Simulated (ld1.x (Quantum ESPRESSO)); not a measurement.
# Rubidium: generating and testing an ultrasoft potential

Task: generate the file, and judge it by its errors in other configurations, its logarithmic derivatives, its ghosts and its cutoff.

Program: ld1.x (Quantum ESPRESSO) 7.5. Reference atom: PBEsol, scalar-relativistic, spherical and spin-unpolarised. All values are calculated.

## Step 1: The design

The settings as typed:

```json
{
 "element": "rubidium (Rb, Z = 37)",
 "type": "ultrasoft",
 "frozen core": "[Ar] 3d10",
 "valence charge": "9",
 "reference configuration": "4s2 4p6 5s0.75 5p0.25",
 "partial waves": "4s (bound): rcut 2.25, rcutus 2.45 bohr; 5s (bound): rcut 2.25, rcutus 2.45 bohr; 4p (bound): rcut 2.95, rcutus 3.40 bohr; 5p (bound): rcut 2.95, rcutus 3.40 bohr; 4d channel at 0.4 Ry: rcut 2.80, rcutus 3.00 bohr; 4d channel at 0.85 Ry: rcut 2.80, rcutus 3.00 bohr",
 "local potential": "all-electron potential smoothed inside 2.30 bohr (lloc = -1)",
 "core correction": "Bessel-smoothed model core inside 1.55 bohr",
 "augmentation charge": "PSQ, inside the norm-conserving radii"
}
```

An earlier all-electron run gives the scale for the radii.

All-electron outer shells of the reference configuration (PBEsol, scalar-relativistic, ld1.x):

```csv
shell,level (eV),outermost node (bohr),outermost maximum (bohr)
3d,-104.37,–,0.39
4s,-32.28,0.62,1.25
4p,-16.35,0.64,1.42
5s,-2.40,1.79,4.38
5p,-0.91,2.20,6.21
4d,-0.15,0.70,6.70
```

## Step 2: Generation

Contents of Rb.in:

```
 &input
   title='Rb', zed=37., rel=1, dft='PBESOL', iswitch=3,
   config='[Kr] 4d-2 5s0.75 5p0.25',
   nld=3, rlderiv=3.70, eminld=-4.0, emaxld=5.0, deld=0.02
 /
 &inputp
   pseudotype=3, tm=.true., lloc=-1, rcloc=2.30,
   nlcc=.true., new_core_ps=.true., rcore=1.55,
   which_augfun='PSQ', rmatch_augfun_nc=.true.,
   file_pseudopw='Rb.UPF', file_wfcaegen='ae.wfc', file_wfcncgen='nc.wfc', file_beta='beta', file_chi='chi', file_wfcusgen='us.wfc'
 /
6
4S  1  0   2.00   0.00  2.25  2.45  0.0
5S  2  0   0.75   0.00  2.25  2.45  0.0
4P  2  1   6.00   0.00  2.95  3.40  0.0
5P  3  1   0.25   0.00  2.95  3.40  0.0
4D  3  2  -2.00   0.40  2.80  3.00  0.0
4D  3  2  -2.00   0.85  2.80  3.00  0.0
 &test
   configts(1)='4s2 4p6 5s0.75 5p0.25'
 /
```

On the command line:

```console
$ ld1.x < Rb.in > Rb.out
```

What the program wrote to Rb.out (without the banner and most projector matrices):

```text
     Program LD1 v.7.5
     --------------------------- All-electron run ----------------------------

     Rb
     scalar relativistic calculation

     atomic number is 37.00
     dft =PBESOL   lsd =0 sic =0 latt =0  beta=0.20 tr2=1.0E-14
     Exchange-correlation= PBESOL
                           (   1   4  10   8   0   0   0)
     mesh =1219 r(mesh) = 100.89517 a.u. xmin = -7.00 dx = 0.01250
     1 Ry =  13.60569312 eV, c = 137.03599908

     n l     nl                  e(Ry)          e(Ha)          e(eV)
     1 0     1S 1( 2.00)     -1104.2040      -552.1020    -15023.4601
     2 0     2S 1( 2.00)      -147.5332       -73.7666     -2007.2908
     2 1     2P 1( 6.00)      -130.8212       -65.4106     -1779.9125
     3 0     3S 1( 2.00)       -21.8978       -10.9489      -297.9346
     3 1     3P 1( 6.00)       -16.5396        -8.2698      -225.0334
     4 0     4S 1( 2.00)        -2.3728        -1.1864       -32.2841
     4 1     4P 1( 6.00)        -1.2017        -0.6008       -16.3497
     3 2     3D 1(10.00)        -7.6710        -3.8355      -104.3698
     5 0     5S 1( 0.75)        -0.1762        -0.0881        -2.3976
     5 1     5P 1( 0.25)        -0.0671        -0.0335        -0.9124

     final scf error:  8.2E-15 reached in  35 iterations

     Etot =   -5958.661528 Ry,   -2979.330764 Ha,  -81071.720177 eV

     Ekin =    6102.116851 Ry,    3051.058425 Ha,   83023.529272 eV
     Encl =  -14363.418431 Ry,   -7181.709215 Ha, -195424.263364 eV
     Eh   =    2500.187223 Ry,    1250.093612 Ha,   34016.780111 eV
     Exc  =    -197.547172 Ry,     -98.773586 Ha,   -2687.766195 eV

     normalization and overlap integrals

     s(1S/1S) =  1.000000  <r> =   0.0403  <r2> =    0.0022  r(max) =   0.0264
     s(2S/2S) =  1.000000  <r> =   0.1779  <r2> =    0.0373  r(max) =   0.1498
     s(2P/2P) =  1.000000  <r> =   0.1552  <r2> =    0.0294  r(max) =   0.1196
     s(3S/3S) =  1.000000  <r> =   0.5110  <r2> =    0.2999  r(max) =   0.4500
     s(3P/3P) =  1.000000  <r> =   0.5191  <r2> =    0.3150  r(max) =   0.4444
     s(4S/4S) =  1.000000  <r> =   1.4548  <r2> =    2.4151  r(max) =   1.2543
     s(4P/4P) =  1.000000  <r> =   1.7236  <r2> =    3.4510  r(max) =   1.4213
     s(3D/3D) =  1.000000  <r> =   0.5255  <r2> =    0.3385  r(max) =   0.3922
     s(5S/5S) =  1.000000  <r> =   5.2485  <r2> =   31.6743  r(max) =   4.3780
     s(5P/5P) =  1.000000  <r> =   7.5021  <r2> =   64.9226  r(max) =   6.2126

     ------------------------ End of All-electron run ------------------------

     --------------------- Generating US pseudopotential ---------------------

      Generating local potential from pseudized AE potential:
      Matching radius rcloc =   2.3000

      Local pseudo, rcloc= 2.314 Estimated cut-off energy=     4.65 Ry

      Computing core charge for nlcc:

       r > 1.55 : true rho core
      Core charge pseudized with two Bessel functions
      Integrated core pseudo-charge :   1.65
      Wfc-us  4S rcutus= 2.433  Estimated cut-off energy=     9.24 Ry
      Wfc-us  5S rcutus= 2.433  Estimated cut-off energy=    18.82 Ry
      Wfc-us  4P rcutus= 3.367  Estimated cut-off energy=     7.67 Ry
      Wfc-us  5P rcutus= 3.367  Estimated cut-off energy=    14.48 Ry
      Wfc-us  4D rcutus= 2.972  Estimated cut-off energy=    13.54 Ry
      Wfc-us  4D rcutus= 2.972  Estimated cut-off energy=    16.60 Ry

     Q pseudized with Bessel functions
     Expected ecutrho=      54.6382 due to l1=  0   l2=  2

     ------------------- End of pseudopotential generation -------------------

     [... the all-electron block is printed once more ...]


     Computing logarithmic derivative in   3.69822
     Computing logarithmic derivative in   3.69822
     Computing the partial wave expansion
     R is outside the sphere for l=    0 j= 0.00
     R is outside the sphere for l=    0 j= 0.00
     R is outside the sphere for l=    1 j= 0.00
     R is outside the sphere for l=    1 j= 0.00
     R is outside the sphere for l=    2 j= 0.00
     R is outside the sphere for l=    2 j= 0.00

     ---------------------- Testing the pseudopotential ----------------------

     Rb
     scalar relativistic calculation

     atomic number is 37.00   valence charge is  9.00
     dft =PBESOL   lsd =0 sic =0 latt =0  beta=0.20 tr2=1.0E-14
     mesh =1219 r(mesh) = 100.89517 xmin = -7.00 dx = 0.01250

     n l     nl             e AE (Ry)        e PS (Ry)    De AE-PS (Ry)
     1 0     4S   1( 2.00)       -2.37284       -2.37282       -0.00001
     2 1     4P   1( 6.00)       -1.20168       -1.20167       -0.00001
     2 0     5S   1( 0.75)       -0.17622       -0.17622       -0.00000
     3 1     5P   1( 0.25)       -0.06706       -0.06706       -0.00000

     eps = 3.0E-15  iter =  9

     Etot =   -5958.661528 Ry,   -2979.330764 Ha,  -81071.720177 eV
     Etotps =   -51.670434 Ry,     -25.835217 Ha,    -703.012072 eV

     Ekin =       7.508258 Ry,       3.754129 Ha,     102.155052 eV
     Encl =     -96.477027 Ry,     -48.238514 Ha,   -1312.636827 eV
     Ehrt =      39.671197 Ry,      19.835598 Ha,     539.754129 eV
     Ecxc =     -10.028678 Ry,      -5.014339 Ha,    -136.447111 eV
     (Ecc =      -1.698387 Ry,      -0.849194 Ha,     -23.107736 eV)
     Epseu=       7.655816 Ry,       3.827908 Ha,     104.162685 eV

     ---------------------- End of pseudopotential test ----------------------
```

It took 3.1 s on 1 thread of Neoverse-V1, shared host. (Generation and the later configuration tests together.)

Partial waves on a coarse radial grid (AE all-electron, PS pseudo):

| r (bohr) | 4p AE | 4p PS | 5p AE | 5p PS |
| --- | --- | --- | --- | --- |
| 0.170 | 0.0653 | 0.0112 | 0.0117 | 0.0174 |
| 0.340 | -0.3906 | 0.0439 | -0.0715 | 0.0668 |
| 0.510 | -0.2695 | 0.0950 | -0.0471 | 0.1400 |
| 0.680 | 0.0852 | 0.1603 | 0.0199 | 0.2248 |
| 0.850 | 0.4185 | 0.2341 | 0.0806 | 0.3075 |
| 1.020 | 0.6530 | 0.3101 | 0.1196 | 0.3749 |
| 1.190 | 0.7865 | 0.3822 | 0.1363 | 0.4168 |
| 1.360 | 0.8393 | 0.4446 | 0.1345 | 0.4269 |
| 1.530 | 0.8354 | 0.4930 | 0.1192 | 0.4046 |
| 1.700 | 0.7953 | 0.5242 | 0.0948 | 0.3536 |
| 1.870 | 0.7346 | 0.5369 | 0.0649 | 0.2817 |
| 2.040 | 0.6641 | 0.5315 | 0.0319 | 0.1984 |
| 2.210 | 0.5908 | 0.5099 | -0.0023 | 0.1135 |
| 2.380 | 0.5194 | 0.4754 | -0.0365 | 0.0351 |
| 2.550 | 0.4523 | 0.4318 | -0.0698 | -0.0319 |
| 2.720 | 0.3911 | 0.3835 | -0.1018 | -0.0855 |
| 2.890 | 0.3363 | 0.3344 | -0.1321 | -0.1271 |
| 3.060 | 0.2879 | 0.2877 | -0.1606 | -0.1598 |
| 3.230 | 0.2455 | 0.2455 | -0.1873 | -0.1872 |
| 3.400 | 0.2088 | 0.2088 | -0.2121 | -0.2121 |
| 3.570 | 0.1772 | 0.1772 | -0.2351 | -0.2351 |
| 3.740 | 0.1501 | 0.1501 | -0.2564 | -0.2564 |
| 3.910 | 0.1270 | 0.1270 | -0.2762 | -0.2762 |
| 4.080 | 0.1074 | 0.1074 | -0.2943 | -0.2943 |
| 4.250 | 0.0907 | 0.0907 | -0.3111 | -0.3111 |
| 4.420 | 0.0766 | 0.0766 | -0.3263 | -0.3263 |

## Step 3: Configuration tests

Contents of Rb.test.in:

```
 &input
   title='Rb', zed=37., rel=1, dft='PBESOL', iswitch=2,
   config='[Kr] 4d-2 5s0.75 5p0.25'
 /
 &test
   file_pseudo='Rb.UPF', nconf=7,
   configts(1)='4s2 4p6 5s0.75 5p0.25',
   configts(2)='4s2 4p6 5s1 5p0',
   configts(3)='4s2 4p6 5s0 5p0',
   configts(4)='4s2 4p6 5s0.5 5p0',
   configts(5)='4s2 4p5 5s1 5p0',
   configts(6)='4s1 4p6 5s1 5p0',
   configts(7)='4s2 4p6 5s0 5p1'
 /
```

On the command line:

```console
$ ld1.x < Rb.test.in > Rb.test.out
```

Rb.test.out, the pseudopotential blocks, each with the warnings that came before it:

```text
     ---------------------- Testing the pseudopotential ----------------------

     Rb
     scalar relativistic calculation

     atomic number is 37.00   valence charge is  9.00
     dft =PBESOL   lsd =0 sic =0 latt =0  beta=0.20 tr2=1.0E-14
     mesh =1219 r(mesh) = 100.89517 xmin = -7.00 dx = 0.01250

     n l     nl             e AE (Ry)        e PS (Ry)    De AE-PS (Ry)
     1 0     4S   1( 2.00)       -2.37284       -2.37282       -0.00001
     2 1     4P   1( 6.00)       -1.20168       -1.20167       -0.00001
     2 0     5S   1( 0.75)       -0.17622       -0.17622       -0.00000
     3 1     5P   1( 0.25)       -0.06706       -0.06706        0.00000

     eps = 7.7E-15  iter = 10

     Etot =   -5958.661528 Ry,   -2979.330764 Ha,  -81071.720177 eV
     Etotps =   -51.670435 Ry,     -25.835217 Ha,    -703.012080 eV

     Ekin =       7.508257 Ry,       3.754129 Ha,     102.155045 eV
     Encl =     -96.477027 Ry,     -48.238514 Ha,   -1312.636828 eV
     Ehrt =      39.671197 Ry,      19.835598 Ha,     539.754129 eV
     Ecxc =     -10.028678 Ry,      -5.014339 Ha,    -136.447111 eV
     (Ecc =      -1.698387 Ry,      -0.849194 Ha,     -23.107736 eV)
     Epseu=       7.655816 Ry,       3.827908 Ha,     104.162685 eV

     ---------------------- End of pseudopotential test ----------------------

     ---------------------- Testing the pseudopotential ----------------------

     Rb
     [...]
     n l     nl             e AE (Ry)        e PS (Ry)    De AE-PS (Ry)
     1 0     4S   1( 2.00)       -2.34501       -2.33932       -0.00569  !
     2 1     4P   1( 6.00)       -1.17438       -1.17023       -0.00416
     2 0     5S   1( 1.00)       -0.16333       -0.16315       -0.00018
     3 1     5P   1( 0.00)       -0.05418       -0.05501        0.00083

     eps = 7.3E-15  iter = 12

     Etot =   -5958.688803 Ry,   -2979.344401 Ha,  -81072.091264 eV
     Etotps =   -51.697595 Ry,     -25.848797 Ha,    -703.381608 eV
     dEtot_ae =      -0.027274 Ry
     dEtot_ps =      -0.027160 Ry,   Delta E=      -0.000115 Ry

     [...]
     ---------------------- End of pseudopotential test ----------------------

     ---------------------- Testing the pseudopotential ----------------------

     Rb
     [...]
     n l     nl             e AE (Ry)        e PS (Ry)    De AE-PS (Ry)
     1 0     4S   1( 2.00)       -2.76499       -2.77136        0.00637  !
     2 1     4P   1( 6.00)       -1.59061       -1.59579        0.00518  !
     2 0     5S   1( 0.00)       -0.43469       -0.43590        0.00121
     3 1     5P   1( 0.00)       -0.25811       -0.26574        0.00763  !

     eps = 1.3E-15  iter = 19

     Etot =   -5958.389741 Ry,   -2979.194870 Ha,  -81068.022321 eV
     Etotps =   -51.398427 Ry,     -25.699214 Ha,    -699.311227 eV
     dEtot_ae =       0.271787 Ry
     dEtot_ps =       0.272008 Ry,   Delta E=      -0.000220 Ry

     [...]
     ---------------------- End of pseudopotential test ----------------------

     ---------------------- Testing the pseudopotential ----------------------

     Rb
     [...]
     n l     nl             e AE (Ry)        e PS (Ry)    De AE-PS (Ry)
     1 0     4S   1( 2.00)       -2.54021       -2.53793       -0.00229
     2 1     4P   1( 6.00)       -1.36837       -1.36680       -0.00157
     2 0     5S   1( 0.50)       -0.29712       -0.29702       -0.00010
     3 1     5P   1( 0.00)       -0.16081       -0.16190        0.00109

     eps = 3.9E-15  iter = 12

     Etot =   -5958.574056 Ry,   -2979.287028 Ha,  -81070.530057 eV
     Etotps =   -51.582933 Ry,     -25.791467 Ha,    -701.821558 eV
     dEtot_ae =       0.087472 Ry
     dEtot_ps =       0.087502 Ry,   Delta E=      -0.000030 Ry

     [...]
     ---------------------- End of pseudopotential test ----------------------

     Warning: n=1, l=0 expected 0 nodes, found 1
     Warning: n=2, l=1 expected 0 nodes, found 1
     ---------------------- Testing the pseudopotential ----------------------

     Rb
     [...]
     n l     nl             e AE (Ry)        e PS (Ry)    De AE-PS (Ry)
     1 0     4S   1( 2.00)       -3.17124       -3.25540        0.08416  !
     2 1     4P   1( 5.00)       -1.95658       -2.02185        0.06527  !
     2 0     5S   1( 1.00)       -0.59324       -0.60537        0.01213  !
     3 1     5P   1( 0.00)       -0.38784       -0.42877        0.04094  !

     eps = 8.3E-15  iter = 26

     Etot =   -5957.134359 Ry,   -2978.567179 Ha,  -81050.941976 eV
     Etotps =   -50.109819 Ry,     -25.054910 Ha,    -681.778827 eV
     dEtot_ae =       1.527170 Ry
     dEtot_ps =       1.560615 Ry,   Delta E=      -0.033446 Ry

     [...]
     ---------------------- End of pseudopotential test ----------------------

     ---------------------- Testing the pseudopotential ----------------------

     Rb
     [...]
     n l     nl             e AE (Ry)        e PS (Ry)    De AE-PS (Ry)
     1 0     4S   1( 1.00)       -3.22497       -3.35179        0.12682  !
     2 1     4P   1( 6.00)       -2.00089       -2.09556        0.09467  !
     2 0     5S   1( 1.00)       -0.59808       -0.61993        0.02185  !
     3 1     5P   1( 0.00)       -0.38965       -0.43530        0.04565  !

     eps = 8.8E-15  iter = 16

     Etot =   -5955.915003 Ry,   -2977.957501 Ha,  -81034.351792 eV
     Etotps =   -48.865511 Ry,     -24.432756 Ha,    -664.849151 eV
     dEtot_ae =       2.746526 Ry
     dEtot_ps =       2.804924 Ry,   Delta E=      -0.058398 Ry

     [...]
     ---------------------- End of pseudopotential test ----------------------

     ---------------------- Testing the pseudopotential ----------------------

     Rb
     [...]
     n l     nl             e AE (Ry)        e PS (Ry)    De AE-PS (Ry)
     1 0     4S   1( 2.00)       -2.45284       -2.46445        0.01161  !
     2 1     4P   1( 6.00)       -1.27989       -1.28796        0.00808  !
     2 0     5S   1( 0.00)       -0.20920       -0.20966        0.00046
     3 1     5P   1( 1.00)       -0.09748       -0.09651       -0.00096

     eps = 9.2E-15  iter = 24

     Etot =   -5958.579114 Ry,   -2979.289557 Ha,  -81070.598870 eV
     Etotps =   -51.587429 Ry,     -25.793715 Ha,    -701.882734 eV
     dEtot_ae =       0.082415 Ry
     dEtot_ps =       0.083005 Ry,   Delta E=      -0.000591 Ry

     [...]
     ---------------------- End of pseudopotential test ----------------------
```

The tests as a table, with energies relative to 4s2 4p6 5s0.75 5p0.25. A star marks tests that logged a warning. The frozen-core shift comes from a second all-electron run, not shown, with the core orbitals held at their reference shape; it is that run's ΔE less the relaxed one.

| valence configuration | charge | ΔE all-electron (eV) | error AE − PS (meV) | frozen-core shift (meV) |
| --- | --- | --- | --- | --- |
| 4s2 4p6 5s1 5p0 | 0 | -0.371 | -1.6 | 0.0 |
| 4s2 4p6 5s0 5p0 | +1 | 3.698 | -3.0 | +0.1 |
| 4s2 4p6 5s0.5 5p0 | +0.5 | 1.190 | -0.4 | 0.0 |
| 4s2 4p5 5s1 5p0 * | +1 | 20.778 | -455 | +7.5 |
| 4s1 4p6 5s1 5p0 | +1 | 37.368 | -795 | +16 |
| 4s2 4p6 5s0 5p1 | 0 | 1.121 | -8.0 | -0.1 |

## Step 4: Scattering by logarithmic derivatives

Taken from the files of the generation run. The phase is arctan(r·u′/u) with u = r·R, unwrapped, with energies in Ry. A pole is an energy at which the radial function vanishes at the test radius. The pseudo phase is shifted by a multiple of π to meet the all-electron one at the reference energy. Levels narrower than the energy grid can be missing from the poles. Left out: p, where the overlap operator is not positive , so their phases aren't trusted. The last column is the largest difference on the grid between −1 and +1 Ry.

```tsv
channel	radius (bohr)	reference (Ry)	poles AE	poles PS	window around the reference with phases within 0.05 rad (Ry)	largest difference near zero (rad)
s	3.70	-0.18	-2.36, 1.24	-2.36, 1.25	below 2.9	0.001
d	3.70	0.40	0.55, 3.48	0.55, 3.49	the whole range	0.000
```

Phases (rad) along the scan:

| E (Ry) | s AE | s PS | d AE | d PS |
| --- | --- | --- | --- | --- |
| -4.00 | 1.426 | 1.426 | 1.436 | 1.436 |
| -3.52 | 1.414 | 1.414 | 1.427 | 1.427 |
| -3.04 | 1.398 | 1.398 | 1.416 | 1.416 |
| -2.56 | 1.360 | 1.360 | 1.403 | 1.403 |
| -2.08 | -1.762 | -1.762 | 1.384 | 1.384 |
| -1.60 | -1.809 | -1.809 | 1.358 | 1.358 |
| -1.12 | -1.876 | -1.876 | 1.315 | 1.315 |
| -0.64 | -2.028 | -2.028 | 1.228 | 1.228 |
| -0.16 | -2.700 | -2.700 | 0.871 | 0.871 |
| 0.32 | -4.275 | -4.274 | -1.336 | -1.336 |
| 0.80 | -4.603 | -4.602 | -1.695 | -1.695 |
| 1.28 | -4.719 | -4.718 | -1.947 | -1.947 |
| 1.76 | -4.797 | -4.795 | -3.134 | -3.134 |
| 2.24 | -4.884 | -4.878 | -4.382 | -4.381 |
| 2.72 | -5.051 | -5.025 | -4.591 | -4.590 |
| 3.20 | -5.815 | -5.586 | -4.678 | -4.676 |
| 3.68 | -7.375 | -7.238 | -4.735 | -4.733 |
| 4.16 | -7.656 | -7.614 | -4.790 | -4.786 |
| 4.64 | -7.751 | -7.726 | -4.862 | -4.852 |

## Step 5: Plane-wave convergence, by spherical Bessel functions

This step uses the generator's waves and projectors in a separate script. Basis: spherical Bessel functions vanishing at 20 bohr, q² up to the cutoff; potential fixed at the reference.

No cutoffs are read. The overlap operator is not positive in p (lowest eigenvalue -5.781), so the test is not defined there. The ghost test is not conclusive.

## Step 6: Results

| quantity | value |
| --- | --- |
| cutoffs | not determined |
| bound ghosts | not determined |
| largest test error (AE − PS) | -795 meV, for 4s1 4p6 5s1 5p0 |
| largest phase difference near zero energy, channels read | 0.001 rad |
| lowest eigenvalue of the overlap (Bessel basis) | -5.781 (p) |
| density cutoff estimated by the generator | 55 Ry |

The overlap operator is not positive definite in p, so a plane-wave run would break down once the basis is large enough. The worst unpolarised test, 4s1 4p6 5s1 5p0, is off by 795 meV on 37.4 eV; by total energies transferability rates as poor. Freezing the core alone would shift it much less, so the error comes from the pseudisation. No cutoffs are read. Ghosts could not be judged. Near zero energy the phases of the channels with partial waves that could be evaluated agree within 0.001 rad. All of this concerns the isolated atom, not yet a solid.
